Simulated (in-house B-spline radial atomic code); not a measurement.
# Hg⁴⁺: a fraction of an electron removed from 4d

Aim: the energy of Hg⁴⁺ as a fraction of an electron is removed from 4d, to see how far it bends away from a straight line.

Method: non-relativistic r2SCAN0, spin-polarised, spherical fractional occupations, point nucleus, basis-set limit. Code: in-house B-spline radial atomic code version 1.

**1. The atom as given**

| Property | Result |
| --- | --- |
| element | mercury (Z = 80) |
| charge | +4 |
| electrons | 76 |
| configuration | [Xe] 4f14 5d8 |
| Hamiltonian | non-relativistic |
| nucleus | point |

Outer shells as boxes (Hund's rule):

[Xe] 4f14 5d8
```
[Xe] core
4f [↑↓][↑↓][↑↓][↑↓][↑↓][↑↓][↑↓]
5d [↑↓][↑↓][↑↓][↑ ][↑ ]
```

Where spins are not typed, each open shell is filled with up spins first.

**2. The start, at fraction 0**

Settings of the run:

```ini
Z = 80
electrons = 76.0
configuration = [Xe] 4f14 5d8
hamiltonian = nr
method = r2scan0
spin_polarised = True
```

The program writes no log. Results of the run, from its result record (rounded, main fields):

```text
{
  "status": "converged",
  "scf [iteration, energy, orbital gradient]": [
    [1, -18409.3088921, 0.181],
    [2, -18409.3244572, 0.00324],
    [3, -18409.3245745, 0.00184],
    [4, -18409.3245813, 0.000824],
    [5, -18409.3245834, 7.52e-05],
    [6, -18409.3245835, 1.6e-05],
    [7, -18409.3245835, 3.73e-06],
    [8, -18409.3245835, 1.34e-06],
    [9, -18409.3245835, 4.16e-07]
  ],
  "energy [hartree]": {"total": -18409.3245835, "kinetic": 18405.0332457, "nuclear": -43701.1624796, "coulomb": 7234.82065809, "exact_exchange": -85.8537633515, "xc": -262.162244283},
  "orbitals [hartree, bohr; first row names the columns]": [
    ["name", "occ", "eps", "<r>", "<r^2>", "<1/r>", "r_max", "density_at_nucleus", "spin_orbit_zeta"],
    ["1s up", 1.0, -2766.5677, 0.018925, 0.00047857, 79.442, 0.01256, 160720.0, "-"],
    ["1s down", 1.0, -2766.5677, 0.018925, 0.00047857, 79.442, 0.01256, 160720.0, "-"],
    ["2s up", 1.0, -466.82758, 0.079645, 0.0074343, 18.724, 0.068208, 17836.0, "-"],
    ["2s down", 1.0, -466.81434, 0.079644, 0.0074343, 18.724, 0.068207, 17837.0, "-"],
    ["2p up", 3.0, -448.80951, 0.067324, 0.0054873, 18.743, 0.052931, "-", 37.591],
    ["2p down", 3.0, -448.7989, 0.067324, 0.0054872, 18.743, 0.05293, "-", 37.592],
    ["3s up", 1.0, -112.1517, 0.20059, 0.045846, 7.2764, 0.1861, 4017.1, "-"],
    ["3s down", 1.0, -112.14835, 0.20058, 0.045841, 7.2767, 0.1861, 4017.5, "-"],
    ["3p up", 3.0, -103.63755, 0.19114, 0.042228, 7.2217, 0.17508, "-", 8.2109],
    ["3p down", 3.0, -103.63377, 0.19114, 0.042224, 7.2219, 0.17508, "-", 8.2111],
    ["3d up", 5.0, -87.828816, 0.16697, 0.032536, 7.145, 0.13767, "-", 1.3209],
    ["3d down", 5.0, -87.820116, 0.16697, 0.032538, 7.1448, 0.13768, "-", 1.3207],
    ["4s up", 1.0, -25.991009, 0.44007, 0.21803, 3.1897, 0.41416, 1000.8, "-"],
    ["4s down", 1.0, -25.982978, 0.4401, 0.21803, 3.189, 0.41421, 1000.1, "-"],
    ["4p up", 3.0, -22.260818, 0.44396, 0.22352, 3.0991, 0.41336, "-", 1.9442],
    ["4p down", 3.0, -22.251432, 0.44398, 0.22351, 3.0984, 0.41343, "-", 1.9428],
    ["4d up", 5.0, -15.417108, 0.45104, 0.23448, 2.9159, 0.40584, "-", 0.27502],
    ["4d down", 5.0, -15.403289, 0.45106, 0.23446, 2.9152, 0.40596, "-", 0.27481],
    ["5s up", 1.0, -5.5256056, 0.99659, 1.1106, 1.3275, 0.91473, 194.98, "-"],
    ["5s down", 1.0, -5.4403998, 0.99427, 1.1058, 1.3321, 0.91233, 196.86, "-"],
    ["5p up", 3.0, -4.2885284, 1.0707, 1.2889, 1.2247, 0.96542, "-", 0.33572],
    ["5p down", 3.0, -4.1912558, 1.0689, 1.2852, 1.2283, 0.96286, "-", 0.33868],
    ["4f up", 7.0, -6.2218274, 0.47069, 0.26564, 2.5809, 0.36272, "-", 0.046243],
    ["4f down", 7.0, -6.2085781, 0.4699, 0.26447, 2.5833, 0.36271, "-", 0.046323],
    ["5d up", 5.0, -2.279484, 1.3133, 1.9714, 0.98324, 1.1222, "-", 0.032507],
    ["5d down", 3.0, -2.1406967, 1.3258, 2.015, 0.97591, 1.124, "-", 0.032032]
  ],
  "sum_r [bohr^k]": {"-1": 546.2645, "1": 37.41068, "2": 34.39281},
  "density_at_nucleus [bohr^-3]": 367549.5,
  "spin_density_at_nucleus [bohr^-3]": -1.84064,
  "mass_velocity [hartree]": -3481.408,
  "darwin [hartree]": 2459.554
}
```

It took 0.38 s on 1 thread, shared host.

Meta-GGA runs start from a PBE run whose iterations are not counted.

**3. 0.09 electron removed from 4d**

Settings of the run:

```ini
Z = 80
electrons = 75.91
configuration = [Kr] 4d9.91 4f14 5s2 5p6 5d8
hamiltonian = nr
method = r2scan0
spin_polarised = True
```

Results of the run:

```text
{
  "status": "converged",
  "iterations": 9,
  "energy [hartree]": {"total": -18407.9341288, "kinetic": 18403.6457615, "nuclear": -43690.6890569, "coulomb": 7226.91413668, "exact_exchange": -85.7777451657, "xc": -262.027224901},
  "orbitals [hartree, bohr; first row names the columns]": [
    ["name", "occ", "eps", "<r>"],
    ["1s up", 1.0, -2766.6999, 0.018925],
    ["1s down", 1.0, -2766.6999, 0.018925],
    ["2s up", 1.0, -466.96008, 0.079644],
    ["2s down", 1.0, -466.94163, 0.079644],
    ["2p up", 3.0, -448.94274, 0.067324],
    ["2p down", 3.0, -448.92794, 0.067323],
    ["3s up", 1.0, -112.27243, 0.20058],
    ["3s down", 1.0, -112.26769, 0.20057],
    ["3p up", 3.0, -103.75892, 0.19114],
    ["3p down", 3.0, -103.75347, 0.19113],
    ["3d up", 5.0, -87.952682, 0.16696],
    ["3d down", 5.0, -87.940195, 0.16697],
    ["4s up", 1.0, -26.10073, 0.43993],
    ["4s down", 1.0, -26.083117, 0.43998],
    ["4p up", 3.0, -22.370213, 0.44379],
    ["4p down", 3.0, -22.350211, 0.44383],
    ["4d up", 5.0, -15.525975, 0.45076],
    ["4d down", 4.91, -15.49578, 0.45085],
    ["4f up", 7.0, -6.3283065, 0.46991],
    ["4f down", 7.0, -6.3076745, 0.46921],
    ["5s up", 1.0, -5.5962089, 0.99484],
    ["5s down", 1.0, -5.5092895, 0.99268],
    ["5p up", 3.0, -4.3560573, 1.0682],
    ["5p down", 3.0, -4.2572779, 1.0666],
    ["5d up", 5.0, -2.3387376, 1.3068],
    ["5d down", 3.0, -2.1986274, 1.3193]
  ],
  "sum_r [bohr^k]": {"-1": 546.1336, "1": 37.28685, "2": 34.14673},
  "energy_minus_base [hartree]": 1.39045467
}
```

Run time: 0.27 s. Hardware: 1 thread, shared host.

energy_minus_base is the energy less that of the reference run.

**4. 0.25 electron removed from 4d**

Settings of the run:

```ini
Z = 80
electrons = 75.75
configuration = [Kr] 4d9.75 4f14 5s2 5p6 5d8
hamiltonian = nr
method = r2scan0
spin_polarised = True
```

Results of the run:

```text
{
  "status": "converged",
  "iterations": 9,
  "energy [hartree]": {"total": -18405.4415823, "kinetic": 18401.1586666, "nuclear": -43671.9588583, "coulomb": 7212.78952503, "exact_exchange": -85.6443628716, "xc": -261.786552771},
  "orbitals [hartree, bohr; first row names the columns]": [
    ["name", "occ", "eps", "<r>"],
    ["1s up", 1.0, -2766.9365, 0.018925],
    ["1s down", 1.0, -2766.9364, 0.018925],
    ["2s up", 1.0, -467.19703, 0.079644],
    ["2s down", 1.0, -467.1693, 0.079643],
    ["2p up", 3.0, -449.18099, 0.067324],
    ["2p down", 3.0, -449.15873, 0.067322],
    ["3s up", 1.0, -112.4884, 0.20058],
    ["3s down", 1.0, -112.48119, 0.20056],
    ["3p up", 3.0, -103.97604, 0.19113],
    ["3p down", 3.0, -103.9676, 0.19112],
    ["3d up", 5.0, -88.174242, 0.16695],
    ["3d down", 5.0, -88.155009, 0.16696],
    ["4s up", 1.0, -26.296937, 0.43968],
    ["4s down", 1.0, -26.262203, 0.43976],
    ["4p up", 3.0, -22.565843, 0.44349],
    ["4p down", 3.0, -22.526887, 0.44357],
    ["4d up", 5.0, -15.720683, 0.45028],
    ["4d down", 4.75, -15.661282, 0.45047],
    ["4f up", 7.0, -6.5188463, 0.46856],
    ["4f down", 7.0, -6.4850293, 0.468],
    ["5s up", 1.0, -5.7226453, 0.99172],
    ["5s down", 1.0, -5.6326788, 0.98987],
    ["5p up", 3.0, -4.4770346, 1.0638],
    ["5p down", 3.0, -4.3755699, 1.0626],
    ["5d up", 5.0, -2.4450952, 1.2957],
    ["5d down", 3.0, -2.302613, 1.3081]
  ],
  "sum_r [bohr^k]": {"-1": 545.8995, "1": 37.06957, "2": 33.72055},
  "energy_minus_base [hartree]": 3.88300116
}
```

It took 0.27 s on 1 thread, shared host.

**5. 0.26 electron removed from 4d**

Settings of the run:

```ini
Z = 80
electrons = 75.74
configuration = [Kr] 4d9.74 4f14 5s2 5p6 5d8
hamiltonian = nr
method = r2scan0
spin_polarised = True
```

Results of the run:

```text
{
  "status": "converged",
  "iterations": 9,
  "energy [hartree]": {"total": -18405.2849175, "kinetic": 18401.0023492, "nuclear": -43670.7835536, "coulomb": 7211.90387311, "exact_exchange": -85.6361017049, "xc": -261.771484522},
  "orbitals [hartree, bohr; first row names the columns]": [
    ["name", "occ", "eps", "<r>"],
    ["1s up", 1.0, -2766.9514, 0.018925],
    ["1s down", 1.0, -2766.9512, 0.018925],
    ["2s up", 1.0, -467.2119, 0.079643],
    ["2s down", 1.0, -467.18359, 0.079643],
    ["2p up", 3.0, -449.19594, 0.067323],
    ["2p down", 3.0, -449.17321, 0.067322],
    ["3s up", 1.0, -112.50195, 0.20058],
    ["3s down", 1.0, -112.49459, 0.20056],
    ["3p up", 3.0, -103.98966, 0.19113],
    ["3p down", 3.0, -103.98104, 0.19112],
    ["3d up", 5.0, -88.188147, 0.16695],
    ["3d down", 5.0, -88.168492, 0.16696],
    ["4s up", 1.0, -26.309248, 0.43967],
    ["4s down", 1.0, -26.27344, 0.43975],
    ["4p up", 3.0, -22.578119, 0.44347],
    ["4p down", 3.0, -22.537974, 0.44356],
    ["4d up", 5.0, -15.732902, 0.45025],
    ["4d down", 4.74, -15.671671, 0.45045],
    ["4f up", 7.0, -6.5308073, 0.46847],
    ["4f down", 7.0, -6.4961637, 0.46793],
    ["5s up", 1.0, -5.7305862, 0.99153],
    ["5s down", 1.0, -5.6404292, 0.98969],
    ["5p up", 3.0, -4.4846346, 1.0636],
    ["5p down", 3.0, -4.3830018, 1.0623],
    ["5d up", 5.0, -2.4517854, 1.295],
    ["5d down", 3.0, -2.309154, 1.3074]
  ],
  "sum_r [bohr^k]": {"-1": 545.8848, "1": 37.05611, "2": 33.69437},
  "energy_minus_base [hartree]": 4.03966591
}
```

Wall time 0.27 s (1 thread, shared host).

**6. 0.39 electron removed from 4d**

Settings of the run:

```ini
Z = 80
electrons = 75.61
configuration = [Kr] 4d9.61 4f14 5s2 5p6 5d8
hamiltonian = nr
method = r2scan0
spin_polarised = True
```

Results of the run:

```text
{
  "status": "converged",
  "iterations": 8,
  "energy [hartree]": {"total": -18403.2388003, "kinetic": 18398.9608937, "nuclear": -43655.4553495, "coulomb": 7200.36050285, "exact_exchange": -85.5295174377, "xc": -261.575329823},
  "orbitals [hartree, bohr; first row names the columns]": [
    ["name", "occ", "eps", "<r>"],
    ["1s up", 1.0, -2767.1449, 0.018925],
    ["1s down", 1.0, -2767.1447, 0.018925],
    ["2s up", 1.0, -467.40582, 0.079643],
    ["2s down", 1.0, -467.36994, 0.079642],
    ["2p up", 3.0, -449.39092, 0.067323],
    ["2p down", 3.0, -449.3621, 0.067321],
    ["3s up", 1.0, -112.67874, 0.20058],
    ["3s down", 1.0, -112.66937, 0.20055],
    ["3p up", 3.0, -104.1674, 0.19113],
    ["3p down", 3.0, -104.15635, 0.19111],
    ["3d up", 5.0, -88.369506, 0.16694],
    ["3d down", 5.0, -88.344356, 0.16695],
    ["4s up", 1.0, -26.469799, 0.43947],
    ["4s down", 1.0, -26.419993, 0.43957],
    ["4p up", 3.0, -22.738205, 0.44322],
    ["4p down", 3.0, -22.682573, 0.44334],
    ["4d up", 5.0, -15.892254, 0.44985],
    ["4d down", 4.61, -15.807202, 0.45014],
    ["4f up", 7.0, -6.6868508, 0.46739],
    ["4f down", 7.0, -6.6414333, 0.46696],
    ["5s up", 1.0, -5.8342229, 0.98902],
    ["5s down", 1.0, -5.7415895, 0.98742],
    ["5p up", 3.0, -4.5838433, 1.06],
    ["5p down", 3.0, -4.4800222, 1.0591],
    ["5d up", 5.0, -2.5392093, 1.2862],
    ["5d down", 3.0, -2.3946303, 1.2985]
  ],
  "sum_r [bohr^k]": {"-1": 545.6932, "1": 36.88231, "2": 33.35886},
  "energy_minus_base [hartree]": 6.08578315
}
```

It took 0.25 s on 1 thread, shared host.

[end of part 1 of 2]
